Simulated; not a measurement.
# Rb: a trial structure relaxed, part 2 of 3

Aim: relax a trial structure of Rb and see where it ends.

DFT PBE, scalar-relativistic, plane waves, PAW. Earlier steps stand in the parts before.

## Step 7: Rough relaxation on the coarse mesh (after the kick)

The input, input.yaml:

```yaml
crystal:
  lattice:
    - [8.7904837603, 0.0, 0.0]
    - [-1.1223523891, 8.822341474, 0.0]
    - [-0.0277305877, -0.1638105653, 9.6968458014]
  atoms:
    - { symbol: Rb, position: [0.1038142265, 0.9737808743, 0.9767574431] }
    - { symbol: Rb, position: [0.5989764409, 0.9570312734, 0.1187798479] }
    - { symbol: Rb, position: [0.9467398104, 0.4632560987, 0.077259908] }
    - { symbol: Rb, position: [0.4472444804, 0.4537935601, 0.8287385379] }
    - { symbol: Rb, position: [0.0066812671, 0.1285807251, 0.4798726386] }
    - { symbol: Rb, position: [0.4938874442, 0.9501992718, 0.6107964985] }
    - { symbol: Rb, position: [0.9523220029, 0.622276034, 0.580266387] }
    - { symbol: Rb, position: [0.4503343277, 0.4510821627, 0.3275287389] }
basis:
  ecutwfc: 420
kpoints:
  mp_grid: { grid: [2, 2, 2] }
hamiltonian:
  xc: pbe
scf:
  occupations: { method: gaussian, width: 0.1 }
  lower_state_search: "off"
output:
  forces: true
  stress: true
  eigenvalues: true
relax:
  adjacent_minimum: "off"
  f_tol: 0.04
  max_steps: 70
  cell: { stress_tol: 0.4 }
```

Command:

```
$ dft run input.yaml --threads 1 --pin off --max-ram 3072MiB --backend cpu --events-out ev --progress --plain --runs-dir out
```

Standard output:

```text
Warning: RAYON_NUM_THREADS=1 ignored (pool sized by the plan → 1); use --threads N
Engine: dft, x86_64-unknown-linux-gnu
Pseudopotentials: kind: paw
Pseudopotential: Rb, paw, valence charge 9, recommended cutoff 420 eV (normal), Rb.paw
Functional definition: PBE
  parameter kappa = 0.804
  parameter beta = 0.06672455060314922
  exchange = pbe_x(kappa = kappa, mu = beta*pi^2/3)
  correlation = pbe_c(beta = beta)
Crystal: 8 atoms, lattice volume = 752.016 Å³
Basis set: ecut = 420 eV, 14703 PW (Γ), exchange–correlation on 120×120×144 points (8 copies of the dense FFT grid, shifted against one another)
Bands: 44, of which v1, the nominal top of the filled ones, is band 36 counted from 1 (35 counted from 0)
Symmetry: 1 space group operations
Space group: P1 (ITA 1), of the structure as read, at distance tolerance 9.1e-5 Å
k-points: 8
Non-local potential: Rb, projectors of the file, l = 0: 3, l = 1: 2, l = 2: 2
PAW form: soft (Blöchl's): semilocal exchange-correlation on the pseudo side does not see the compensation charge
PAW one-centre angular grid: Rb, 110 points (default); XC on 64 Gauss nodes
Initial density: superposition of atomic densities (neutral atoms: chi_scale 0, normalization atom), corrected by the library's trained network
Initial wavefunctions: pseudopotential atomic-orbital guess
Functional: x = pbe(κ = 0.804, μ = 0.2195149727645171), c = pbe(β = 0.06672455060314922)
SCF iter   1: F=—  HF=-26138.689220 eV  |F-HF|=—  |Δ(HF+E_count)|=         —  Δρ=8.44e-4  dr2=4.09e-2  ethr=1.77e-3  ⟨swp⟩=11.8  Hψ=1632  notcnv=0
preconditioner: auto → Kerker (q_TF=auto, 1.845 Å⁻¹)  [metal: Δε(μ)=0.044 eV  Ē_g=1.594 eV  σ=0.100 eV  W_gap=0.24  n_scr=80 (ndim 8)  ℏωp=3.8 eV  f_vac=0.000  D(μ)=4.56/eV (n_scr^D=16)]
SCF iter   2: F=—  HF=-26138.685926 eV  |F-HF|=—  |Δ(HF+E_count)|=   3.29e-3  Δρ=6.31e-4  dr2=2.62e-2  ethr=5.69e-5  ⟨swp⟩=2.4  Hψ=587  notcnv=0
SCF iter   3: F=—  HF=-26138.682195 eV  |F-HF|=—  |Δ(HF+E_count)|=   3.73e-3  Δρ=3.46e-4  dr2=7.24e-3  ethr=3.63e-5  ⟨swp⟩=1.8  Hψ=358  notcnv=0
SCF iter   4: F=—  HF=-26138.680867 eV  |F-HF|=—  |Δ(HF+E_count)|=   1.33e-3  Δρ=1.66e-4  dr2=2.43e-4  ethr=1.00e-5  ⟨swp⟩=2.0  Hψ=378  notcnv=0
SCF iter   5: F=—  HF=-26138.680914 eV  |F-HF|=—  |Δ(HF+E_count)|=   4.69e-5  Δρ=3.58e-5  dr2=4.36e-5  ethr=3.38e-7  ⟨swp⟩=3.5  Hψ=623  notcnv=0
SCF iter   6: F=—  HF=-26138.680907 eV  |F-HF|=—  |Δ(HF+E_count)|=   6.16e-6  Δρ=1.56e-5  dr2=5.27e-6  ethr=6.06e-8  ⟨swp⟩=2.0  Hψ=385  notcnv=0
SCF iter   7: F=—  HF=-26138.680909 eV  |F-HF|=—  |Δ(HF+E_count)|=   1.20e-6  Δρ=4.92e-6  dr2=8.04e-7  ethr=7.32e-9  ⟨swp⟩=2.0  Hψ=382  notcnv=0
SCF iter   8: F=—  HF=-26138.680909 eV  |F-HF|=—  |Δ(HF+E_count)|=   1.03e-7  Δρ=2.22e-6  dr2=1.27e-7  ethr=1.12e-9  ⟨swp⟩=3.0  Hψ=600  notcnv=0
SCF iter   9: F=-26138.680909 eV  HF=-26138.680909 eV  |F-HF|=5.06e-9  |Δ(HF+E_count)|=   1.14e-8  Δρ=1.13e-6  dr2=1.78e-8  ethr=1.39e-10  ⟨swp⟩=14.8  Hψ=1748  notcnv=0
SCF 1 converged in 9 iterations: F = -26138.680909 eV  dr2 = 1.78e-8
relax step   1: F+E_penalty+E_count = -26138.68090864 eV  Δ(F+E_penalty+E_count) = +0.000e0 eV  max|allowed force component| = 1.677e-2 eV/Å  Δτ_max = 0.0000 Å  P = -0.019 GPa  Ω = 752.016 Å³  (9 SCF iters, dr2 threshold 1.00e-7 eV, accepted)
Initial density: handed on by an earlier stage of this run
Initial wavefunctions: pseudopotential atomic-orbital guess (no wavefunctions were taken with the density)
iter 1 solved again at ethr=4.22e-7 eV; its pass at ethr=3.10e-3 eV (dr2=3.04e-4 eV) is discarded
SCF iter   1: F=—  HF=-26138.680930 eV  |F-HF|=—  |Δ(HF+E_count)|=         —  Δρ=1.01e-6  dr2=2.24e-8  ethr=4.22e-7  ⟨swp⟩=5.8  Hψ=2811  notcnv=0
eigensolver tolerance schedule: the retry pair's looser diagonalisation over-reported the residual by 13569.81 of it (diagonalisation noise at an unbounded share of the residual, at the tolerance the schedule requests for it); recorded, not acted on — ethr = c·dr2/N_el stays at c = 1.0e-1
preconditioner: auto → Kerker (q_TF=auto, 1.845 Å⁻¹)  [metal: Δε(μ)=0.045 eV  Ē_g=1.594 eV  σ=0.100 eV  W_gap=0.25  n_scr=80 (ndim 8)  ℏωp=3.8 eV  f_vac=0.000  D(μ)=4.79/eV (n_scr^D=16)]
SCF iter   2: F=—  HF=-26138.680909 eV  |F-HF|=—  |Δ(HF+E_count)|=   2.10e-5  Δρ=9.17e-7  dr2=1.24e-8  ethr=3.11e-11  ⟨swp⟩=4.5  Hψ=1012  notcnv=0
SCF iter   3: F=—  HF=-26138.680909 eV  |F-HF|=—  |Δ(HF+E_count)|=  3.93e-10  Δρ=4.36e-7  dr2=6.17e-9  ethr=1.72e-11  ⟨swp⟩=1.1  Hψ=355  notcnv=0
SCF iter   4: F=-26138.680909 eV  HF=-26138.680909 eV  |F-HF|=4.66e-10  |Δ(HF+E_count)|=  6.15e-10  Δρ=2.12e-7  dr2=1.40e-9  ethr=7.11e-12  ⟨swp⟩=8.2  Hψ=1271  notcnv=0
SCF 2 converged in 4 iterations: F = -26138.680909 eV  dr2 = 1.40e-9
relax step   2: F+E_penalty+E_count = -26138.68090864 eV  Δ(F+E_penalty+E_count) = -3.827e-9 eV  max|allowed force component| = 1.677e-2 eV/Å  Δτ_max = 0.0000 Å  P = -0.019 GPa  Ω = 752.016 Å³  stress off target by 2.05e-1 GPa  SCF on the basis re-selected at this cell (its energy is not comparable with the rows above)  (4 SCF iters)
basis re-selected at this cell: Δ(F+E_penalty+E_count) = -3.827e-9 eV, ΔP = +0.000 GPa vs the last step (what re-selecting the basis moved, of the pressure what is left beyond the Pulay correction that the steps carried, after the strain that the cell walked since its last selection, with what the two solves' SCF thresholds leave and, on support functions, any second-order correction that the steps lacked; it is no measure of the basis error at this ecutwfc). This SCF's stress stands 2.05e-1 GPa from its target on what of the cell is left free (relax.cell.stress_tol is 4.00e-1 GPa) and its largest allowed force component is 1.68e-2 eV/Å (relax.f_tol is 4.00e-2 eV/Å): within both
SCF converged after 4 iterations
Free energy (F): -26138.680909 eV
Harris-Foulkes:  -26138.680909 eV  (|F-HF|=4.66e-10)
Internal energy: -26138.656983 eV  (E = F + TS)
E sigma→0 (E₀):  -26138.668946 eV
Entropy (-TS):   -0.023925 eV (-2.991 meV/atom)
Fermi energy:    1.969741 eV
--- Per-component energies (eV) ---
  E_band       = -963.129837
  E_kinetic    = 1525.283736
  E_local      = -5761.339205  (includes V_loc(G=0)·N_el)
  E_nonlocal   = 1388.826274
  E_hartree    = 1630.346912
  E_xc         = -1033.688824
  E_vxc        = -1080.808783  (∫ρ·V_xc dr)
  E_paw        = -20944.177515  (= ΣΔE_a)
  E_vpaw       = -295.785904  (= ΣTr[D̂ρ^β])
  E_aug_tail   = -0.000007  (compensation charges beyond the density's cutoff)
  E_ewald      = -2943.908354
  E_smearing   = -0.023925  (= −TS)
  E_closure    = -0.000000  (closes the sum)
  Σ components = -26138.680909   (vs F -26138.680909, Δ=0.00e0)
--- Forces (eV/Å), atoms counted from 1 ---
  atom   1  Rb    -0.00722806     0.01116319    -0.00856044
  atom   2  Rb     0.00682279    -0.01477760     0.00617172
  atom   3  Rb    -0.01677013     0.01047301    -0.00420613
  atom   4  Rb    -0.01055541    -0.00021962    -0.00096827
  atom   5  Rb    -0.00240239    -0.01182401    -0.00082709
  atom   6  Rb     0.01314336     0.00406059     0.01114407
  atom   7  Rb     0.00169935    -0.00032909    -0.00229655
  atom   8  Rb     0.01529102     0.00145377    -0.00045652
  max |Σ_I F_I| component: 7.97e-7 eV/Å
--- Stress (GPa, compression-positive) ---
       -0.059640       0.167211      -0.015598
        0.167211      -0.011481      -0.016536
       -0.015598      -0.016536       0.015597
  P = ⅓ Tr σ = -0.0185 GPa (-0.185 kbar)
--- Band table (eV; the first three rows and the last of 8) ---
  k-point 0: bands = ["-27.1363", "-27.1314", "-27.1303", "-27.1248", "-27.1181", "-27.1140", "-27.1027", "-27.1006", "-11.2893", "-11.2840", "-11.2598", "-11.2542", "-11.2443", "-11.2351", "-11.2313", "-11.2268", "-11.2218", "-11.2209", "-11.2086", "-11.1983", "-11.1969", "-11.1890", "-11.1818", "-11.1784", "-11.1772", "-11.1753", "-11.1725", "-11.1722", "-11.1658", "-11.1616", "-11.1598", "-11.1507", "-0.1160", "1.5781", "1.7657", "1.8300", "1.8563", "2.1541", "2.2490", "2.9045", "3.0043", "3.0471", "3.1169", "3.1940"]
  k-point 1: bands = ["-27.1362", "-27.1314", "-27.1304", "-27.1248", "-27.1181", "-27.1140", "-27.1017", "-27.1016", "-11.2883", "-11.2853", "-11.2624", "-11.2548", "-11.2272", "-11.2221", "-11.2217", "-11.2197", "-11.2171", "-11.2096", "-11.2090", "-11.2021", "-11.1983", "-11.1966", "-11.1899", "-11.1872", "-11.1819", "-11.1772", "-11.1747", "-11.1721", "-11.1690", "-11.1666", "-11.1640", "-11.1601", "0.3677", "0.3751", "2.2053", "2.2709", "2.2966", "2.3558", "2.4298", "2.4519", "2.5018", "2.5107", "3.1279", "3.1637"]
  k-point 2: bands = ["-27.1362", "-27.1313", "-27.1290", "-27.1263", "-27.1182", "-27.1139", "-27.1028", "-27.1006", "-11.2876", "-11.2537", "-11.2518", "-11.2476", "-11.2431", "-11.2420", "-11.2319", "-11.2231", "-11.2201", "-11.2114", "-11.2063", "-11.2016", "-11.1977", "-11.1938", "-11.1899", "-11.1859", "-11.1827", "-11.1819", "-11.1784", "-11.1731", "-11.1712", "-11.1693", "-11.1613", "-11.1520", "0.4537", "0.4852", "2.0051", "2.0663", "2.1259", "2.1625", "2.2916", "2.3612", "2.5076", "2.8356", "3.1046", "3.2724"]
  k-point 7: bands = ["-27.1347", "-27.1327", "-27.1290", "-27.1263", "-27.1182", "-27.1141", "-27.1018", "-27.1016", "-11.2537", "-11.2531", "-11.2457", "-11.2403", "-11.2380", "-11.2320", "-11.2249", "-11.2228", "-11.2197", "-11.2175", "-11.2058", "-11.2020", "-11.2000", "-11.1970", "-11.1934", "-11.1898", "-11.1879", "-11.1841", "-11.1796", "-11.1779", "-11.1765", "-11.1755", "-11.1721", "-11.1705", "1.2535", "1.2688", "1.3514", "1.3895", "1.5378", "1.5705", "1.6310", "1.6430", "3.4929", "3.5104", "3.6832", "3.7099"]
--- Relaxed structure (1 steps of the walk, 1 accepted, 1 SCFs on fresh bases) ---
  F+E_penalty+E_count = -26138.68090864 eV   max|allowed force component| = 1.677e-2 eV/Å   (the final SCF, on the basis selected at the relaxed cell)
  cell:  # Å, volume = 752.0161 Å³
    - [8.7904837603, 0.0, 0.0]
    - [-1.1223523891, 8.822341474, 0.0]
    - [-0.0277305877, -0.1638105653, 9.6968458014]
  atoms:
    - { symbol: Rb, position: [0.1038142265, 0.9737808742999999, 0.9767574430999999] }
    - { symbol: Rb, position: [0.5989764409, 0.9570312734000002, 0.11877984789999999] }
    - { symbol: Rb, position: [0.9467398103999999, 0.4632560986999999, 0.07725990799999999] }
    - { symbol: Rb, position: [0.4472444804, 0.45379356009999994, 0.8287385378999998] }
    - { symbol: Rb, position: [0.006681267099999999, 0.1285807251, 0.47987263859999996] }
    - { symbol: Rb, position: [0.4938874442, 0.9501992718, 0.6107964985] }
    - { symbol: Rb, position: [0.9523220029, 0.622276034, 0.5802663869999999] }
    - { symbol: Rb, position: [0.4503343277, 0.4510821627, 0.32752873889999995] }
```

Run time: 12 s. Hardware: 1 thread of AMD EPYC 9R45 (Zen 5), shared host; peak memory 0.79 GiB.

Step by step:

| step | E - E(step 1) (eV/cell) | largest force component (eV/Å) | pressure (GPa) | volume (Å³) |
| --- | --- | --- | --- | --- |
| 1 | 0.0000 | 0.0168 | -0.02 | 752.02 |
| 2 | 0.0000 | 0.0168 | -0.02 | 752.02 |

Step 1 is the start. Step 2 repeats the geometry before it on a plane-wave basis chosen anew for that cell, so its energy need not be comparable with the rows above.

|  | before | after | change |
| --- | --- | --- | --- |
| a (Å) | 8.790 | 8.790 | 0.0 % |
| b (Å) | 8.893 | 8.893 | 0.0 % |
| c (Å) | 9.698 | 9.698 | 0.0 % |
| volume (Å³/atom) | 94.00 | 94.00 | 0.0 % |
| shortest distance (Å) | 4.566 | 4.566 | 0.0 % |
| space group (0.01 Å) | P1 | P1 | same |

[end of part 2 of 3]
